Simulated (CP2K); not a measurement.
# PM3 run of C3H2F4 (2,3,3,3-tetrafluoropropene)

What is the energy change on altering one bond length of C3H2F4 (2,3,3,3-tetrafluoropropene) at PM3? 

The results are computed with CP2K 2026.2.

4 further runs of the same task are left out: 4 set aside as unsound or not needed. Runs told in other sessions of the task aren't counted.

**1. Starting point**

The species is C3H2F4 (9 atoms), meant as a singlet with charge 0. As SMILES, `C=C(F)C(F)(F)F`. The shape is that of a PBE0-D4/def2-TZVP optimisation.

Bond lengths: C1–C2 1.315 Å, C2–F3 1.331 Å, C2–C4 1.505 Å, C4–F5 1.335 Å, C4–F6 1.332 Å, C4–F7 1.335 Å, C1–H8 1.082 Å, C1–H9 1.079 Å. Some angles: C1–C2–F3 123.0°, C1–C2–C4 125.9°, F3–C2–C4 111.1°, C2–C4–F5 110.9°, C2–C4–F6 111.2°, C2–C4–F7 110.9°, F5–C4–F6 108.1°, F5–C4–F7 107.4°, F6–C4–F7 108.1°, C2–C1–H8 120.5°.

**2. The energy at PM3**

Input file job.inp:

```
&GLOBAL
 PROJECT job
 RUN_TYPE ENERGY
 PRINT_LEVEL MEDIUM
&END GLOBAL

&FORCE_EVAL
 METHOD QUICKSTEP
 &DFT
  &QS
   METHOD PM3
   EPS_DEFAULT 1.0E-10
   &SE
    &COULOMB
     CUTOFF [angstrom] 50
     RC_RANGE [angstrom] 0
    &END COULOMB
    &EXCHANGE
     CUTOFF [angstrom] 50
     RC_RANGE [angstrom] 0
    &END EXCHANGE
   &END SE
  &END QS
  ! no periodic images
  &POISSON
   PERIODIC NONE
   POISSON_SOLVER ANALYTIC
  &END POISSON
  &SCF
   SCF_GUESS ATOMIC
   EPS_SCF 1.0E-06
   MAX_SCF 30
   &OT
    MINIMIZER DIIS
    PRECONDITIONER FULL_ALL
   &END OT
   &OUTER_SCF
    EPS_SCF 1.0E-06
    MAX_SCF 5
   &END OUTER_SCF
  &END SCF
  ! extra output
  &PRINT
   &MOMENTS
    PERIODIC F
    REFERENCE COM
    MAX_MOMENT 1
   &END MOMENTS
   &MO_CUBES
    NLUMO 3
    NHOMO -1
    WRITE_CUBE F
   &END MO_CUBES
   &HIRSHFELD OFF
   &END HIRSHFELD
  &END PRINT
 &END DFT
 ! structure
 &SUBSYS
  ! box in angstrom
  &CELL
   ABC 12.1 13.7 13.4
   PERIODIC NONE
  &END CELL
  &COORD
   UNIT bohr
   C      0.2670183    -1.7805000     2.0288100
   C     -0.0655735    -0.9934290    -0.3055687
   F     -0.4267002    -2.5569884    -2.2412152
   C     -0.0954312     1.7183280    -1.1625595
   F     -2.3033872     2.2994187    -2.2378137
   F      0.2707978     3.2875565     0.7702524
   F      1.7113360     2.1429494    -2.8720058
   H      0.2571917    -3.7783184     2.4604234
   H      0.5521780    -0.4265112     3.5277407
  &END COORD
  &TOPOLOGY
   &CENTER_COORDINATES
   &END CENTER_COORDINATES
  &END TOPOLOGY
 &END SUBSYS
&END FORCE_EVAL
```

Command:

```sh
$ OMP_NUM_THREADS=1 cp2k.psmp -i job.inp > job.out 2>&1
```

Standard output, cut to the lines that bear on the results:

```text
CP2K| version string:                                       CP2K version 2026.2
[...]
 GLOBAL| Method name                                                        CP2K
[...]
 GLOBAL| Run type                                                         ENERGY
[...]
                             - Atoms:                                          9
[...]
                             - Spherical basis functions:                     30
[...]
 Number of electrons:                                                         42
[...]
     1 OT DIIS     0.15E+00    0.0     0.30202643       -72.7250298518 -7.27E+01
[...]
     8 OT DIIS     0.15E+00    0.0     0.00000024       -78.9313449299 -2.69E-10
  *** SCF run converged in     8 steps ***
  Core-core repulsion energy [eV]:                           4203.20706197806794
  Core Hamiltonian energy [eV]:                             -3654.71307509510689
  Two-electron integral energy [eV]:                        -5392.65022417096861
  Electronic energy [eV]:                                   -6351.03818718059119
  Total energy [eV]:                                        -2147.83112520252325
  Atomic reference energy [eV]:                              2139.93184677588351
  Heat of formation [kcal/mol]:                              -182.16170242765142
[...]
 SE_DIPOLE| Moment [Debye]         -0.28283543       0.93845666      -2.04417672
 SE_DIPOLE| Derivative [a.u.]       0.00000000       0.00000000       0.00000000
 *** WARNING in qs_scf_post_se.F:140 :: Printing of MO cube files not ***
 *** implemented for Semi-Empirical method.                           ***
 ENERGY| Total FORCE_EVAL ( QS ) energy [hartree]            -78.931344929928144
[...]
```

It took 0.61 s on 1 thread of Arm Neoverse V1, shared host; peak memory 0.29 GiB.

**3. The distorted shape at the same level**

Input file mol.inp:

```
&GLOBAL
 PROJECT mol
 RUN_TYPE ENERGY
 PRINT_LEVEL MEDIUM
&END GLOBAL
&FORCE_EVAL
 METHOD QS
 &DFT
  CHARGE 0
  MULTIPLICITY 1
  &QS
   METHOD PM3
   EPS_DEFAULT 1.0E-10
   &SE
    &COULOMB
     CUTOFF [angstrom] 50
     RC_RANGE [angstrom] 0
    &END COULOMB
    &EXCHANGE
     CUTOFF [angstrom] 50
     RC_RANGE [angstrom] 0
    &END EXCHANGE
   &END SE
  &END QS
  &POISSON
   PERIODIC NONE
   POISSON_SOLVER ANALYTIC
  &END POISSON
  &SCF
   SCF_GUESS ATOMIC
   EPS_SCF 1.0E-06
   MAX_SCF 30
   &OT ON
    MINIMIZER DIIS
    PRECONDITIONER FULL_ALL
   &END OT
   &OUTER_SCF
    EPS_SCF 1.0E-06
    MAX_SCF 5
   &END OUTER_SCF
  &END SCF
  &PRINT
   &MOMENTS
    PERIODIC F
    REFERENCE COM
    MAX_MOMENT 1
   &END MOMENTS
   &MO_CUBES
    NLUMO 3
    NHOMO -1
    WRITE_CUBE F
   &END MO_CUBES
   &HIRSHFELD OFF
   &END HIRSHFELD
  &END PRINT
 &END DFT
 &SUBSYS
  &CELL
   ABC [angstrom] 12.1 14.2 13.5
   PERIODIC NONE
  &END CELL
  &COORD
   UNIT bohr
   C      0.2759737    -2.5939401     2.2858789
   C     -0.0566181    -1.8068692    -0.0484998
   F     -0.4177447    -3.3704286    -1.9841463
   C     -0.0954312     1.7183280    -1.1625595
   F     -2.3033872     2.2994187    -2.2378137
   F      0.2707978     3.2875565     0.7702524
   F      1.7113360     2.1429494    -2.8720058
   H      0.2661471    -4.5917586     2.7174923
   H      0.5611334    -1.2399514     3.7848096
  &END COORD
  &TOPOLOGY
   &CENTER_COORDINATES
   &END CENTER_COORDINATES
  &END TOPOLOGY
 &END SUBSYS
&END FORCE_EVAL
```

Command:

```sh
$ OMP_NUM_THREADS=1 cp2k.psmp -i mol.inp > mol.out 2>&1
```

Standard output, cut to the lines that bear on the results:

```text
CP2K| version string:                                       CP2K version 2026.2
[...]
 GLOBAL| Method name                                                        CP2K
[...]
 GLOBAL| Run type                                                         ENERGY
[...]
                             - Atoms:                                          9
[...]
                             - Spherical basis functions:                     30
[...]
 Number of electrons:                                                         42
[...]
     1 OT DIIS     0.15E+00    0.0     0.30590926       -72.7921132421 -7.28E+01
[...]
     8 OT DIIS     0.15E+00    0.0     0.00000089       -78.8901552699 -3.04E-09
  *** SCF run converged in     8 steps ***
  Core-core repulsion energy [eV]:                           3986.07734014107018
  Core Hamiltonian energy [eV]:                             -3649.94442227276159
  Two-electron integral energy [eV]:                        -4965.68643084362429
  Electronic energy [eV]:                                   -6132.78763769457419
  Total energy [eV]:                                        -2146.71029755350401
  Atomic reference energy [eV]:                              2139.93184677588351
  Heat of formation [kcal/mol]:                              -156.31480076827901
[...]
 SE_DIPOLE| Moment [Debye]         -0.23420116       0.84964748      -1.70912236
 SE_DIPOLE| Derivative [a.u.]       0.00000000       0.00000000       0.00000000
 *** WARNING in qs_scf_post_se.F:140 :: Printing of MO cube files not ***
 *** implemented for Semi-Empirical method.                           ***
 ENERGY| Total FORCE_EVAL ( QS ) energy [hartree]            -78.890155269934084
[...]
```

It took 0.61 s on 1 thread of Arm Neoverse V1, shared host; peak memory 0.29 GiB.

**4. Summary of results**

At PM3:

| quantity | value |
| --- | --- |
| first shape: total energy | -78.93134 Eh |
| first shape: dipole moment | 2.27 D |
| first shape: heat of formation | -182.2 kcal/mol |
| distorted shape: total energy | -78.89016 Eh |
| distorted shape: dipole moment | 1.92 D |
| distorted shape: heat of formation | -156.3 kcal/mol |
| energy change with the C2–C4 bond stretched from 1.505 to 1.956 Å | 1.121 eV |

In words: With the C2–C4 bond stretched from 1.505 to 1.956 Å the energy rises by 1.12 eV (26 kcal/mol). The first shape isn't relaxed at this level, so the change isn't measured from a minimum.
